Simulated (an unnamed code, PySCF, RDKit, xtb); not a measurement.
# Which structure has the formula CH4BClSi?, part 3 of 3

Given the formula CH4BClSi and nothing else, which arrangement of the atoms is the most stable in the gas at 298.15 K, and what are its properties?

xtb, the unnamed code and PySCF; isolated molecules. Earlier steps stand in the parts before.

**15. NMR shieldings (GIAO PBE0/pcSseg-1)**

An in-house driver calls PySCF's response routines at GIAO PBE0/pcSseg-1; it has no typed input.

What it wrote:

```text
coarse grid: 7904 points
cycle   1  E = -814.5641827365  dE =  2.135e-01  |g| = 4.695e-01  |ddm| = 2.515e+00
cycle   2  E = -814.5115991369  dE =  5.258e-02  |g| = 6.276e-01  |ddm| = 9.139e-01
cycle   3  E = -814.6209514795  dE = -1.094e-01  |g| = 9.370e-02  |ddm| = 5.564e-01
cycle   4  E = -814.6235382291  dE = -2.587e-03  |g| = 2.775e-02  |ddm| = 1.157e-01
cycle   5  E = -814.6237498373  dE = -2.116e-04  |g| = 3.643e-03  |ddm| = 2.966e-02
cycle   6  E = -814.6237537966  dE = -3.959e-06  |g| = 1.235e-03  |ddm| = 5.959e-03
final grid: 67576 points
cycle   7  E = -814.6453734106  dE = -1.912e-05  |g| = 3.561e-03  |ddm| = 1.484e-02
cycle   8  E = -814.6453731642  dE =  2.464e-07  |g| = 3.243e-03  |ddm| = 5.644e-03
cycle   9  E = -814.6453756644  dE = -2.500e-06  |g| = 7.238e-04  |ddm| = 3.235e-03
cycle  10  E = -814.6453757850  dE = -1.206e-07  |g| = 2.352e-04  |ddm| = 6.523e-04
cycle  11  E = -814.6453758021  dE = -1.713e-08  |g| = 3.816e-05  |ddm| = 2.455e-04
cycle  12  E = -814.6453758025  dE = -3.878e-10  |g| = 7.590e-06  |ddm| = 4.541e-05
converged SCF energy = -814.6453758025

GIAO shielding tensors (ppm)
atom      isotropic    diamagn.    paramagn.     s11        s22        s33       span
  0 C      127.504     266.958    -139.454     15.737    154.769    212.005    196.267
  1 B       24.720     201.846    -177.126    -39.744     11.463    102.442    142.186
  2 Cl     932.269    1148.410    -216.141    813.423    941.897   1041.486    228.063
  3 Si     384.473     878.453    -493.980    283.835    389.671    479.914    196.079
  4 H       27.481      29.635      -2.154     24.983     26.462     31.000      6.016
  5 H       26.032      28.717      -2.686     25.006     26.375     26.714      1.707
  6 H       26.128      29.644      -3.516     22.006     25.025     31.353      9.347
  7 H       25.772      27.953      -2.181     21.088     24.738     31.489     10.401
```

Isotropic shieldings, averaged over atoms that the bond graph makes equivalent (absolute, not shifts):

| atoms | shielding (ppm) |
| --- | --- |
| C1 | 127.5 |
| B2 | 24.7 |
| Cl3 | 932.3 |
| Si4 | 384.5 |
| H5 | 27.48 |
| H6 | 26.03 |
| H7, H8 | 25.95 |

**16. The cation at the same geometry (PBE0/def2-TZVPD)**

File input.yaml:

```yaml
crystal:
  periodic: [false, false, false]
  atoms:
    - {symbol: C, position_ang: [1.201879, 0.638777, 0.235351]}
    - {symbol: B, position_ang: [0.693456, 1.898458, 0.460174]}
    - {symbol: Cl, position_ang: [-0.289554, -1.394709, -1.867280]}
    - {symbol: Si, position_ang: [-0.170497, -0.580971, 0.058494]}
    - {symbol: H, position_ang: [2.231372, 0.300831, 0.168973]}
    - {symbol: H, position_ang: [0.158097, 2.926799, 0.646972]}
    - {symbol: H, position_ang: [-1.467453, 0.091819, 0.323651]}
    - {symbol: H, position_ang: [-0.009146, -1.741004, 0.967821]}
basis:
  gaussian:
    orbitals: def2-TZVPD
magnetization:
  spin_polarized: true
  initial_magnetization: 1
total_charge: 1
hamiltonian:
  xc: {name: PBE0}
```

Run with:

```console
$ dft run input.yaml --threads 2 --pin off --max-ram 4350MiB --events-out events.jsonl --progress --plain --runs-dir runs
```

What it wrote (excerpt; [...] marks lines left out):

```text
Warning: RAYON_NUM_THREADS=2 ignored (pool sized by the plan → 2); use --threads N
[... 2 set-up lines as earlier in the session ...]
[...]
1147 factors; their error is unknown
[...]
mean field -22160.48007328 eV, -814.3826217800 hartree, gradient 1.1e-5 eV, S^2 0.754160; 2 other end points of the search recorded, 0 dependent functions left out
reference -22160.48011602 eV, -814.3826233506 hartree; 23, 22 occupied and 176, 177 virtual orbitals, 1147 factors
Total energy: -22160.48011602 eV, -814.3826233506 hartree
```

Wall time 17 s (2 threads of Intel Xeon at 2.50GHz (Skylake/Cascade Lake), shared host); peak memory 0.59 GiB.

Difference from the parent: 9.54 eV.

**17. The anion at the same geometry (PBE0/def2-TZVPD)**

input.yaml: that of step 16 with these lines changed.

```diff
@@ -14,2 +14,3 @@
     orbitals: def2-TZVPD
+total_charge: -1
 magnetization:
@@ -17,4 +18,5 @@
   initial_magnetization: 1
-total_charge: 1
 hamiltonian:
   xc: {name: PBE0}
+scf:
+  lower_state_search: "off"
```

Run with:

```console
$ dft run input.yaml --threads 2 --pin off --max-ram 4350MiB --events-out events.jsonl --progress --plain --runs-dir runs
```

What it wrote (excerpt; [...] marks lines left out):

```text
Warning: RAYON_NUM_THREADS=2 ignored (pool sized by the plan → 2); use --threads N
[... 2 set-up lines as earlier in the session ...]
[...]
1147 factors; their error is unknown
[...]
mean field -22170.23370733 eV, -814.7410612203 hartree, gradient 1.0e-5 eV, S^2 0.756797; 0 other end points of the search recorded, 0 dependent functions left out
reference -22170.23376170 eV, -814.7410632182 hartree; 24, 23 occupied and 175, 176 virtual orbitals, 1147 factors
Total energy: -22170.23376170 eV, -814.7410632182 hartree
Checks for a lower state left out: stability, starts, cluster_reference, orbital_swaps, neighbouring_geometries, increment
```

Run time: 9.6 s. Hardware: 2 threads of Intel Xeon at 2.50GHz (Skylake/Cascade Lake), shared host; peak memory 0.53 GiB.

Parent less the species with the added electron: 0.21 eV.

**18. The triplet at the same geometry (PBE0/def2-TZVPD)**

input.yaml: that of step 17 with these lines changed.

```diff
@@ -1 +1,3 @@
+basis:
+  gaussian: {orbitals: def2-TZVPD}
 crystal:
@@ -11,12 +13,3 @@
     - {symbol: H, position_ang: [-0.009146, -1.741004, 0.967821]}
-basis:
-  gaussian:
-    orbitals: def2-TZVPD
-total_charge: -1
-magnetization:
-  spin_polarized: true
-  initial_magnetization: 1
-hamiltonian:
-  xc: {name: PBE0}
-scf:
-  lower_state_search: "off"
+magnetization: {spin_polarized: true, initial_magnetization: 2}
+hamiltonian: {xc: pbe0}
```

Run with:

```console
$ dft run input.yaml --threads 2 --pin off --max-ram 4350MiB --events-out events.jsonl --progress --plain --runs-dir runs
```

What it wrote (excerpt; [...] marks lines left out):

```text
Warning: RAYON_NUM_THREADS=2 ignored (pool sized by the plan → 2); use --threads N
[... 2 set-up lines as earlier in the session ...]
[...]
1147 factors; their error is unknown
[...]
mean field -22166.85066616 eV, -814.6167367502 hartree, gradient 3.4e-5 eV, S^2 2.007887; 2 other end points of the search recorded, 0 dependent functions left out
reference -22166.85071765 eV, -814.6167386427 hartree; 24, 22 occupied and 175, 177 virtual orbitals, 1147 factors
Total energy: -22166.85071765 eV, -814.6167386427 hartree
```

Wall time 18 s (2 threads of Intel Xeon at 2.50GHz (Skylake/Cascade Lake), shared host); peak memory 0.58 GiB.

It lies 3.17 eV above the singlet.

**19. Stability of the closed-shell solution (PBE0/def2-SVP)**

File input.py:

```python
from pyscf import gto, dft

mol = gto.Mole()
mol.atom = [
    ('C', (1.201879, 0.638777, 0.235351)),
    ('B', (0.693456, 1.898458, 0.460174)),
    ('Cl', (-0.289554, -1.394709, -1.867280)),
    ('Si', (-0.170497, -0.580971, 0.058494)),
    ('H', (2.231372, 0.300831, 0.168973)),
    ('H', (0.158097, 2.926799, 0.646972)),
    ('H', (-1.467453, 0.091819, 0.323651)),
    ('H', (-0.009146, -1.741004, 0.967821)),
]
mol.basis = 'def2-svp'
mol.max_memory = 3100
mol.verbose = 3
mol.build()

mf = dft.RKS(mol, xc='pbe0')
mf = mf.density_fit(auxbasis='def2-universal-jkfit')
mf.max_cycle = 100
mf.grids.level = 3
mf.kernel()
if not mf.converged:
    mf = mf.newton().run(mf.mo_coeff, mf.mo_occ)

energy = mf.e_tot
print(f'total energy: {energy:.8f} hartree')
mo_i, mo_e, stable_i, stable_e = mf.stability(internal=True, external=True, return_status=True)
print('stable: internal', stable_i, 'external', stable_e)
```

Run with:

```console
$ OMP_NUM_THREADS=2 python input.py
```

What it wrote:

```text
converged SCF energy = -814.397872317391
total energy: -814.39787232 hartree
<class 'pyscf.df.df_jk.DFRKS'> wavefunction is stable in the internal stability analysis
<class 'pyscf.df.df_jk.DFRKS'> wavefunction is stable in the real -> complex stability analysis
<class 'pyscf.df.df_jk.DFRKS'> wavefunction is stable in the RHF/RKS -> UHF/UKS stability analysis
stable: internal True external True
```

**20. Summary of results**

The summary covers parts 1 to 3.

```
                                               quantity                                                                      value
                                 lowest structure found                                                   B=C[SiH2]Cl, singlet, C1
                                          next finalist                             [SiH2]=CBCl, singlet, 2.3 kcal/mol higher in G
              share at equilibrium, among the finalists                                                                     96.9 %
                                                 funnel  108 starts, 70 minima at GFN2-xTB, 19 screening runs, 6 relaxed, 4 ranked
harmonic wavenumbers, lowest and highest (B3LYP/6-31G*)                                                          109 and 3226 cm⁻¹
                    rotational constants, same geometry                                              0.4055, 0.07675, 0.07193 cm⁻¹
                        dipole moment (PBE0/def2-TZVPD)                                                                     2.58 D
                          HOMO energy (PBE0/def2-TZVPD)                                                                   -7.50 eV
                          LUMO energy (PBE0/def2-TZVPD)                                                                   -1.88 eV
                        HOMO–LUMO gap (PBE0/def2-TZVPD)                                                                    5.62 eV
                 lowest excitation (TD-B3LYP/def2-SVPD)                                                        3.66 eV (f = 0.003)
           strongest of the states computed, same level                                                        6.29 eV (f = 0.169)
    lowest triplet excitation, same level, Tamm-Dancoff                                                                    3.29 eV
                             vertical ionisation energy                                                                    9.54 eV
                             vertical electron affinity                                                                    0.21 eV
                          vertical triplet less singlet                                                                   +3.17 eV
```

**Reading.** The search ends on `B=C[SiH2]Cl`. The margin, 2.3 kcal/mol, is modest. HF/def2-TZVP and MP2/def2-TZVP already put its bonding pattern lowest among the structures in one piece; GFN2-xTB favours the singlet B/C=[SiH]/Cl; HF/STO-3G favours the singlet BC[Si]Cl (c144b, not a finalist); r2SCAN-D4/def2-SVP and B3LYP/6-31G* favour the singlet [SiH2]=CBCl. 13 minima inside the window were never screened. Lowest found is not proven lowest: the search is finite, and each finalist counts with one conformer. Patterns outside the rules of the enumeration were met only by chance. The lowest isomer need not be the one that is made and kept in a bottle, which depends on barriers.
